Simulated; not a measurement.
# Sn2GeO3: properties of a relaxed candidate, part 2 of 3

Aim: for this structure of Sn2GeO3, locate the band edges and the effective masses and repeat the electronic structure at other levels of theory.

DFT PBE, scalar-relativistic, plane waves, PAW.

**4. The same geometry with r2SCAN**

File input.yaml:

```yaml
crystal:
  lattice:
    - [3.5324191, 0.0, 0.0]
    - [0.0, 14.8705673, 0.0]
    - [0.0, 0.0, 4.1342171]
  atoms:
    - { symbol: Sn, position: [0.0, 0.921527, 0.477027] }
    - { symbol: Sn, position: [0.0, 0.593705, 0.518355] }
    - { symbol: Sn, position: [0.5, 0.078473, 0.977027] }
    - { symbol: Sn, position: [0.5, 0.406295, 0.018355] }
    - { symbol: Ge, position: [0.0, 0.260822, 0.558231] }
    - { symbol: Ge, position: [0.5, 0.739178, 0.058231] }
    - { symbol: O, position: [0.0, 0.321245, 0.97288] }
    - { symbol: O, position: [0.0, 0.990016, 0.97822] }
    - { symbol: O, position: [0.0, 0.665647, 0.995274] }
    - { symbol: O, position: [0.5, 0.334353, 0.495274] }
    - { symbol: O, position: [0.5, 0.009984, 0.47822] }
    - { symbol: O, position: [0.5, 0.678755, 0.47288] }
basis:
  ecutwfc: 500
kpoints:
  mp_grid: { grid: [8, 2, 8] }
  band_path:
    path:
      - [[0.0, 0.0, 0.0], [0.5, 0.0, 0.0], [0.5, 0.5, 0.0], [0.0, 0.5, 0.0], [0.0, 0.0, 0.0], [0.0, 0.0, 0.5], [0.5, 0.0, 0.5], [0.5, 0.5, 0.5], [0.0, 0.5, 0.5], [0.0, 0.0, 0.5]]
      - [[0.5, 0.0, 0.0], [0.5, 0.0, 0.5]]
      - [[0.0, 0.5, 0.0], [0.0, 0.5, 0.5]]
      - [[0.5, 0.5, 0.0], [0.5, 0.5, 0.5]]
    npoints: 10
hamiltonian:
  xc: r2scan
scf:
  occupations: { method: gaussian, width: 0.02 }
  n_extra_bands: 30
output:
  forces: true
  stress: true
  eigenvalues: true
  populations: true
  dos: { projected: true, de: 0.02, nscf_kmesh: { grid: [12, 3, 12] } }
  bader: false
  write_density: true
  write_potential: true
  elf: true
  volumetric_format: npy
```

Started as:

```console
> dft run input.yaml --threads 4 --pin off --max-ram 8192MiB --backend cpu --events-out ev --progress --plain --runs-dir out
```

What it wrote:

```text
Warning: RAYON_NUM_THREADS=4 ignored (pool sized by the plan → 4); use --threads N
scf.n_extra_bands = 30 over 60 filled bands (N_el = 120.0): the run solves 90 bands
Engine: dft, x86_64-unknown-linux-gnu
Pseudopotentials: kind: paw
Pseudopotential: Sn, paw, valence charge 14, recommended cutoff 500 eV (meta_gga), Sn.paw
Pseudopotential: Ge, paw, valence charge 14, recommended cutoff 500 eV (meta_gga), Ge.paw
Pseudopotential: O, paw, valence charge 6, recommended cutoff 500 eV (meta_gga), O.paw
Functional definition: r2SCAN
  parameter k0 = 0.174
  parameter k1 = 0.065
  parameter a1 = 4.9479
  exchange = r2scan_x(k0 = k0, k1 = k1, a1 = a1)
  correlation = r2scan_c
Crystal: 12 atoms, lattice volume = 217.167 Å³
Basis set: ecut = 500 eV, 5513 PW (Γ), exchange–correlation on 108×480×128 points (64 copies of the dense FFT grid, shifted against one another)
Bands: 90, of which v1, the nominal top of the filled ones, is band 60 counted from 1 (59 counted from 0)
Symmetry: 4 space group operations
Space group: Pmn21 (ITA 31), of the structure as read, at distance tolerance 6.0e-5 Å
k-points: 50 of 128 (time reversal used)
Non-local potential: Sn, projectors of the file, l = 0: 2, l = 1: 2, l = 2: 2, l = 3: 2
Non-local potential: Ge, projectors of the file, l = 0: 2, l = 1: 2, l = 2: 3, l = 3: 1
Non-local potential: O, projectors of the file, l = 0: 2, l = 1: 2, l = 2: 1
PAW form: soft (Blöchl's): semilocal exchange-correlation on the pseudo side does not see the compensation charge
PAW frozen core: Sn, regenerated for the run's functional (the file was generated under x = pbe(κ = 0.804, μ = 0.2195149727645171), c = pbe(β = 0.06672455060314922))
PAW frozen core: Ge, regenerated for the run's functional (the file was generated under x = pbe(κ = 0.804, μ = 0.2195149727645171), c = pbe(β = 0.06672455060314922))
PAW frozen core: O, regenerated for the run's functional (the file was generated under x = pbe(κ = 0.804, μ = 0.2195149727645171), c = pbe(β = 0.06672455060314922))
PAW one-centre angular grid: Sn, 590 points (default); XC on 249 of its mesh's 2787 points in the sphere
PAW one-centre angular grid: Ge, 590 points (default); XC on 160 Gauss nodes
PAW one-centre angular grid: O, 302 points (default); XC on 160 Gauss nodes
Initial density: superposition of atomic densities (neutral atoms: chi_scale 0, normalization atom), corrected by the library's trained network
Initial wavefunctions: pseudopotential atomic-orbital guess
Functional: x = r2scan, c = r2scan; τ floored in thin density (d = 2e-4 eV/Å³)
SCF iter   1: F=—  HF=-36171.004353 eV  |F-HF|=—  |Δ(HF+E_count)|=         —  Δρ=7.74e-3  dr2=1.51e-1  dr2_τ=3.07e-1  ethr=1.77e-3  ⟨swp⟩=5.9  Hψ=19798  notcnv=0  defer=424
preconditioner: auto → Resta (q_TF=auto, 2.471 Å⁻¹)  ε∞=2.4  [insulator: Δε(μ)=1.196 eV  Ē_g=22.954 eV  σ=0.020 eV  W_gap=1.00  n_scr=58 (ndim 8)  ℏωp=27.6 eV  f_vac=0.045  D(μ)=0.00/eV (n_scr^D=0)  ε∞_Penn≈2.4]
SCF iter   2: F=—  HF=-36171.198243 eV  |F-HF|=—  |Δ(HF+E_count)|=   1.94e-1  Δρ=4.52e-3  dr2=2.67e-2  dr2_τ=2.18e-3  ethr=1.26e-4  ⟨swp⟩=2.0  Hψ=8523  notcnv=0  defer=1177
SCF iter   3: F=—  HF=-36171.199456 eV  |F-HF|=—  |Δ(HF+E_count)|=   1.21e-3  Δρ=1.92e-3  dr2=5.55e-3  dr2_τ=4.42e-4  ethr=2.23e-5  ⟨swp⟩=3.0  Hψ=6051  notcnv=0  defer=1177
SCF iter   4: F=—  HF=-36171.200036 eV  |F-HF|=—  |Δ(HF+E_count)|=   5.80e-4  Δρ=1.01e-3  dr2=2.27e-3  dr2_τ=2.99e-4  ethr=4.63e-6  ⟨swp⟩=2.0  Hψ=5012  notcnv=0  defer=1177
SCF iter   5: F=—  HF=-36171.199653 eV  |F-HF|=—  |Δ(HF+E_count)|=   3.83e-4  Δρ=1.78e-4  dr2=4.63e-5  dr2_τ=4.95e-6  ethr=1.89e-6  ⟨swp⟩=2.0  Hψ=4967  notcnv=0  defer=1177
SCF iter   6: F=—  HF=-36171.199614 eV  |F-HF|=—  |Δ(HF+E_count)|=   3.88e-5  Δρ=9.69e-5  dr2=1.85e-5  dr2_τ=2.00e-6  ethr=3.86e-8  ⟨swp⟩=2.0  Hψ=5797  notcnv=0  defer=1177
SCF iter   7: F=—  HF=-36171.199614 eV  |F-HF|=—  |Δ(HF+E_count)|=   4.42e-7  Δρ=2.56e-5  dr2=1.38e-6  dr2_τ=1.50e-7  ethr=1.54e-8  ⟨swp⟩=2.0  Hψ=4748  notcnv=0  defer=1177
SCF iter   8: F=—  HF=-36171.199615 eV  |F-HF|=—  |Δ(HF+E_count)|=   8.23e-7  Δρ=1.12e-5  dr2=2.84e-7  dr2_τ=2.10e-8  ethr=1.15e-9  ⟨swp⟩=2.0  Hψ=4844  notcnv=0  defer=1177
SCF iter   9: F=-36171.199615 eV  HF=-36171.199615 eV  |F-HF|=1.20e-8  |Δ(HF+E_count)|=   2.15e-8  Δρ=4.87e-6  dr2=3.77e-8  dr2_τ=5.00e-9  ethr=8.33e-11  ⟨swp⟩=18.2  Hψ=35554  notcnv=0
SCF 1 converged in 9 iterations: F = -36171.199615 eV  dr2 = 3.77e-8
NSCF: frozen V_eff on 124 k-points
NSCF: frozen V_eff on 98 k-points
SCF converged after 9 iterations
Free energy (F): -36171.199615 eV
Harris-Foulkes:  -36171.199615 eV  (|F-HF|=1.20e-8)
Internal energy: -36171.199615 eV  (E = F + TS)
E sigma→0 (E₀):  -36171.199615 eV
Fermi energy:    8.396953 eV
--- Per-component energies (eV) ---
  E_band       = -894.104335
  E_kinetic    = 2014.834313
  E_local      = -11797.509667  (includes V_loc(G=0)·N_el)
  E_nonlocal   = 987.645689
  E_hartree    = 5659.827067
  E_xc         = -2074.337504
  E_vxc        = -1182.099164  (∫ρ·V_xc dr)
  E_paw        = -21656.123088  (= ΣΔE_a)
  E_vpaw       = -2310.862167  (= ΣTr[D̂ρ^β])
  E_aug_tail   = 0.006022  (compensation charges beyond the density's cutoff)
  E_vtau       = 74.229045  (kinetic-family band-sum trace: ∫τ·v_τ [+ j·A + Jᵃ·Aᵃ] dr)
  E_ewald      = -9306.120549
  E_core_change = 0.578102  (= ΣΔE_core)
  E_smearing   = -0.000000  (= −TS)
  E_closure    = -0.000000  (closes the sum)
  Σ components = -36171.199615   (vs F -36171.199615, Δ=0.00e0)
--- Forces (eV/Å), atoms counted from 1 ---
  atom   1  Sn     0.00000000     0.50734589     0.01026240
  atom   2  Sn     0.00000000     0.53998662     0.01743379
  atom   3  Sn     0.00000000    -0.50734589     0.01026240
  atom   4  Sn     0.00000000    -0.53998662     0.01743379
  atom   5  Ge    -0.00000000     0.41641367     0.25370894
  atom   6  Ge    -0.00000000    -0.41641367     0.25370894
  atom   7  O      0.00000000     0.16084498    -0.27824522
  atom   8  O     -0.00000000     0.15793274     0.00329170
  atom   9  O      0.00000000     0.05520097    -0.00649352
  atom  10  O      0.00000000    -0.05520097    -0.00649352
  atom  11  O     -0.00000000    -0.15793274     0.00329170
  atom  12  O      0.00000000    -0.16084498    -0.27824522
  max |Σ_I F_I| component: 8.38e-5 eV/Å
--- Stress (GPa, compression-positive) ---
       -4.616225       0.000000       0.000000
        0.000000      -3.038427       0.000000
        0.000000       0.000000      -4.067839
  P = ⅓ Tr σ = -3.9075 GPa (-39.075 kbar)
--- Band table (eV; the first three rows and the last of 50) ---
  k-point 0: bands = ["-17.4802", "-17.4802", "-17.4258", "-17.4258", "-17.4107", "-17.4107", "-17.3234", "-17.3234", "-17.3179", "-17.3179", "-14.4503", "-14.4207", "-14.4123", "-14.0954", "-14.0933", "-14.0740", "-14.0569", "-14.0516", "-14.0459", "-14.0357", "-14.0286", "-14.0194", "-13.9473", "-13.9472", "-13.9416", "-13.9158", "-13.9068", "-13.8782", "-13.8658", "-13.8538", "-13.1118", "-13.1018", "-12.7844", "-10.7648", "-10.7648", "-10.3777", "-1.1531", "-0.9440", "0.0225", "1.4113", "1.6302", "1.6666", "1.6705", "2.1190", "2.1425", "2.7121", "3.2903", "3.4215", "4.1126", "4.2975", "4.6016", "4.6378", "4.6400", "5.0096", "5.1248", "5.1996", "5.2227", "6.6987", "6.9606", "7.6570", "9.7312", "10.0069", "10.7665", "11.0689", "11.4251", "12.1033", "12.2940", "12.4456", "12.9964", "13.1397", "13.1498", "13.3691", "14.6058", "14.8135", "15.2837", "15.3029", "15.4187", "16.4465", "16.5122", "16.6170", "16.8261", "17.2409", "17.7072", "18.1122", "18.8988", "20.6335", "21.0903", "21.1126", "21.6300", "21.6638"]
  k-point 1: bands = ["-17.4783", "-17.4783", "-17.4259", "-17.4259", "-17.4117", "-17.4117", "-17.3234", "-17.3234", "-17.3181", "-17.3181", "-14.4378", "-14.4186", "-14.4110", "-14.0994", "-14.0962", "-14.0940", "-14.0791", "-14.0567", "-14.0462", "-14.0392", "-14.0291", "-14.0138", "-13.9490", "-13.9475", "-13.9451", "-13.9119", "-13.9020", "-13.8961", "-13.8784", "-13.8536", "-13.0186", "-13.0091", "-12.6766", "-10.8536", "-10.8531", "-10.4679", "-1.0996", "-0.9081", "-0.0106", "1.4142", "1.6980", "1.7137", "1.8592", "2.1935", "2.2156", "2.7898", "2.8010", "2.9856", "4.0306", "4.4302", "4.5323", "4.5327", "4.5342", "4.9104", "5.1260", "5.2640", "5.3196", "6.7814", "7.0054", "7.5340", "9.8751", "9.9877", "10.6402", "10.7346", "11.2258", "11.9093", "13.1097", "13.1119", "13.1845", "13.1917", "13.2413", "13.2500", "14.6505", "14.8542", "14.9690", "15.0211", "15.9457", "16.4133", "16.5044", "16.6348", "17.0376", "17.4711", "18.0872", "18.3780", "19.3424", "20.6468", "21.1296", "21.3602", "21.6647", "21.6852"]
  k-point 2: bands = ["-17.4735", "-17.4735", "-17.4261", "-17.4261", "-17.4143", "-17.4142", "-17.3236", "-17.3236", "-17.3184", "-17.3184", "-14.4141", "-14.4084", "-14.4018", "-14.1432", "-14.1276", "-14.0980", "-14.0958", "-14.0929", "-14.0557", "-14.0471", "-14.0206", "-14.0089", "-13.9532", "-13.9516", "-13.9473", "-13.9338", "-13.9038", "-13.8894", "-13.8795", "-13.8522", "-12.7696", "-12.7610", "-12.3939", "-11.1016", "-11.0998", "-10.7239", "-0.9278", "-0.7803", "-0.0131", "1.2405", "1.7629", "1.7972", "2.1132", "2.3025", "2.3503", "2.4058", "2.4239", "3.0146", "3.8841", "4.2469", "4.2477", "4.3054", "4.4060", "4.6338", "4.9333", "5.4502", "5.4844", "6.8114", "6.8958", "7.0798", "9.8909", "9.9323", "10.6827", "10.9580", "11.8640", "11.9126", "12.7209", "13.3815", "13.4351", "13.5377", "13.9044", "14.1972", "14.5128", "14.6210", "14.7658", "14.9630", "16.1158", "16.1580", "16.8506", "17.1788", "17.6326", "18.2940", "18.8610", "18.9676", "19.9762", "20.6589", "20.9503", "21.1782", "21.3937", "21.5024"]
  k-point 49: bands = ["-17.4629", "-17.4629", "-17.4246", "-17.4246", "-17.4145", "-17.4145", "-17.3442", "-17.3442", "-17.3117", "-17.3117", "-14.4584", "-14.4584", "-14.3818", "-14.3818", "-14.1775", "-14.1775", "-14.1191", "-14.1191", "-14.0752", "-14.0752", "-13.9807", "-13.9807", "-13.9765", "-13.9765", "-13.9264", "-13.9264", "-13.8611", "-13.8611", "-13.8353", "-13.8353", "-11.5932", "-11.5932", "-11.5465", "-11.5465", "-11.1232", "-11.1232", "-1.6902", "-1.6902", "-0.7926", "-0.7926", "-0.5536", "-0.5536", "2.5588", "2.5588", "2.8960", "2.8960", "3.0042", "3.0042", "5.2801", "5.2801", "5.3045", "5.3045", "5.4523", "5.4523", "5.5894", "5.5894", "5.9560", "5.9560", "6.3448", "6.3448", "9.2218", "9.2218", "9.4806", "9.4806", "11.1256", "11.1256", "12.2813", "12.2813", "13.3184", "13.3184", "13.5440", "13.5440", "14.3035", "14.3035", "14.5899", "14.5899", "15.0351", "15.0351", "16.6414", "16.6414", "17.2927", "17.2927", "18.2101", "18.2101", "19.5394", "19.5394", "19.6769", "19.6769", "21.2740", "21.2740"]
--- Löwdin populations: 12 sites ---
  site symbol       q [e]
     0     Sn     13.0989
     1     Sn     13.1216
     2     Sn     13.0989
     3     Sn     13.1216
     4     Ge     13.2719
     5     Ge     13.2719
     6      O      6.7587
     7      O      6.8035
     8      O      6.7412
     9      O      6.7412
    10      O      6.8035
    11      O      6.7587
  spilling = 0.003402 (of n_electrons = 120.000000)
```

It took 2.8 min on 4 threads of Intel Xeon Platinum 8175M at 2.50GHz (Skylake/Cascade Lake), shared host; peak memory 2.6 GiB.

Per atom:

```csv
atom,Löwdin electrons
Sn1,13.10
Sn2,13.12
Sn3,13.10
Sn4,13.12
Ge5,13.27
Ge6,13.27
O7,6.76
O8,6.80
O9,6.74
O10,6.74
O11,6.80
O12,6.76
```

The Löwdin counts miss 0.41 of the 120 electrons, which the atomic orbitals do not span, so they are no charges.

bands.tsv at the labelled points (eV, zero at the valence-band top; the bands nearest the gap):

| point | band 57 | band 58 | band 59 | band 60 | band 61 | band 62 | band 63 | band 64 |
| --- | --- | --- | --- | --- | --- | --- | --- | --- |
| Γ | -2.62 | -1.15 | -0.89 | -0.19 | 1.88 | 2.16 | 2.92 | 3.22 |
| X | -1.62 | -1.62 | -1.40 | -1.40 | 2.68 | 2.68 | 2.96 | 2.96 |
| S | -1.74 | -1.74 | -1.36 | -1.36 | 2.67 | 2.67 | 2.97 | 2.97 |
| Y | -2.42 | -1.73 | -0.46 | -0.27 | 1.98 | 2.12 | 2.84 | 3.13 |
| Γ | -2.62 | -1.15 | -0.89 | -0.19 | 1.88 | 2.16 | 2.92 | 3.22 |
| Z | -1.85 | -1.85 | -1.48 | -1.48 | 2.77 | 2.77 | 3.18 | 3.18 |
| U | -1.92 | -1.92 | -1.47 | -1.47 | 1.16 | 1.16 | 2.19 | 2.19 |
| R | -1.89 | -1.89 | -1.50 | -1.50 | 1.38 | 1.38 | 1.63 | 1.63 |
| T | -2.01 | -2.01 | -1.39 | -1.39 | 2.68 | 2.68 | 3.38 | 3.38 |
| Z | -1.85 | -1.85 | -1.48 | -1.48 | 2.77 | 2.77 | 3.18 | 3.18 |
| X | -1.62 | -1.62 | -1.40 | -1.40 | 2.68 | 2.68 | 2.96 | 2.96 |
| U | -1.92 | -1.92 | -1.47 | -1.47 | 1.16 | 1.16 | 2.19 | 2.19 |
| Y | -2.42 | -1.73 | -0.46 | -0.27 | 1.98 | 2.12 | 2.84 | 3.13 |
| T | -2.01 | -2.01 | -1.39 | -1.39 | 2.68 | 2.68 | 3.38 | 3.38 |
| S | -1.74 | -1.74 | -1.36 | -1.36 | 2.67 | 2.67 | 2.97 | 2.97 |
| R | -1.89 | -1.89 | -1.50 | -1.50 | 1.38 | 1.38 | 1.63 | 1.63 |

Highest filled and lowest empty level along the path:

```
distance (1/Å)  highest filled (eV)  lowest empty (eV)
          0.00                -0.19               1.88
          0.36                 0.00               2.90
          0.71                -0.96               2.43
          0.93                -1.39               2.68
          1.02                -1.37               2.67
          1.10                -1.36               2.67
          1.46                -0.40               2.42
          1.81                -0.21               2.27
          2.03                -0.26               1.97
          2.12                -0.21               1.91
          2.20                -0.19               1.88
          2.51                -0.55               2.05
          2.81                -1.31               2.48
          3.14                -1.49               2.86
          3.49                -1.57               2.34
          3.85                -1.47               1.16
          3.94                -1.48               1.21
          4.02                -1.50               1.33
          4.24                -1.53               1.67
          4.60                -1.50               3.00
          4.95                -1.39               2.68
          5.04                -1.42               2.70
          5.12                -1.47               2.76
          5.24                -1.41               2.66
          5.54                -1.59               2.13
          5.85                -1.49               1.22
          6.07                -0.34               2.06
          6.38                -0.93               1.86
          6.68                -1.39               2.68
          6.91                -1.48               2.46
          7.21                -1.61               1.69
```

States per cell in windows of 1 eV, from dos.tsv and pdos.tsv (zero at the valence-band top):

| from | to | total | Sn 5s | Sn 5p | Ge 4p | O 2p |
| --- | --- | --- | --- | --- | --- | --- |
| -8 | -7 | 3.89 | 1.60 | 0.09 | 0.05 | 1.85 |
| -7 | -6 | 3.84 | 0.70 | 0.41 | 0.27 | 2.07 |
| -6 | -5 | 7.33 | 0.38 | 0.94 | 0.61 | 5.06 |
| -5 | -4 | 6.46 | 0.12 | 0.69 | 0.35 | 5.09 |
| -4 | -3 | 6.63 | 0.14 | 0.63 | 0.28 | 5.35 |
| -3 | -2 | 7.28 | 0.46 | 0.75 | 0.52 | 5.05 |
| -2 | -1 | 5.53 | 1.29 | 1.14 | 0.43 | 2.13 |
| -1 | 0 | 1.70 | 0.45 | 0.25 | 0.09 | 0.70 |
| 0 | 1 | 0.00 | 0.00 | 0.00 | 0.00 | 0.00 |
| 1 | 2 | 0.64 | 0.02 | 0.33 | 0.12 | 0.05 |
| 2 | 3 | 5.35 | 0.30 | 2.37 | 1.13 | 0.71 |
| 3 | 4 | 5.49 | 0.49 | 2.16 | 1.30 | 0.84 |
| 4 | 5 | 4.16 | 0.24 | 1.83 | 0.97 | 0.61 |
| 5 | 6 | 6.71 | 0.15 | 3.07 | 1.64 | 0.81 |
| 6 | 7 | 6.82 | 0.14 | 3.54 | 1.37 | 0.91 |

A further 77 or so states lie below the table's range.

Density in a lattice plane of the grid's cell (edges 14.87 and 4.13 Å, at 0.000 of the third edge), which holds Sn and Ge and O.

Ten even steps from ' ' (0.01 e/Å³) to '@' (22.28 e/Å³):
```
                                                
            ::              ..                  
            @@::            **::            **..
                                            ..  
                                                
--            ..::              --            ..
```
Columns run along the first of these edges and rows up along the second, over one cell in 24 and 6 even steps from the bottom left corner. Atoms in the plane (fractional): Sn at (0.92, 0.48), Sn at (0.59, 0.52), Ge at (0.26, 0.56), O at (0.32, 0.97), O at (0.99, 0.98), O at (0.67, 1.00).

ELF in the same plane.

Ten even steps from ' ' (0.00) to '@' (0.89):
```
@@**    ..----%%%%**    ..--::**@@##..  ..::::%%
..      ##**..::::    ..%%++::::..    ..%%++--::
..    ..@@##  ....    --%%--    ..    ==%%--  ..
..      **@@++::      ..##++--::..    ..%%==..::
%%==        ..##%%--    ..::..**%%**    ::--..**
==%%..      ++%%++##..      --@@::%%::      ==%%
```
Columns run along the first of these edges and rows up along the second, over one cell in 24 and 6 even steps from the bottom left corner. Atoms in the plane (fractional): Sn at (0.92, 0.48), Sn at (0.59, 0.52), Ge at (0.26, 0.56), O at (0.32, 0.97), O at (0.99, 0.98), O at (0.67, 1.00).

Both are smooth fields of the valence electrons: close to the nuclei they are not physical.

Maxima of ELF outside the ion cores: 0.92 beside Ge, off the lines to its neighbours, 1.3 Å from Ge; 0.86 in the shell around O, 0.6 Å from O; 0.83 beside Sn, off the lines to its neighbours, 1.6 Å from Sn.

(Continued in part 3 of 3.)
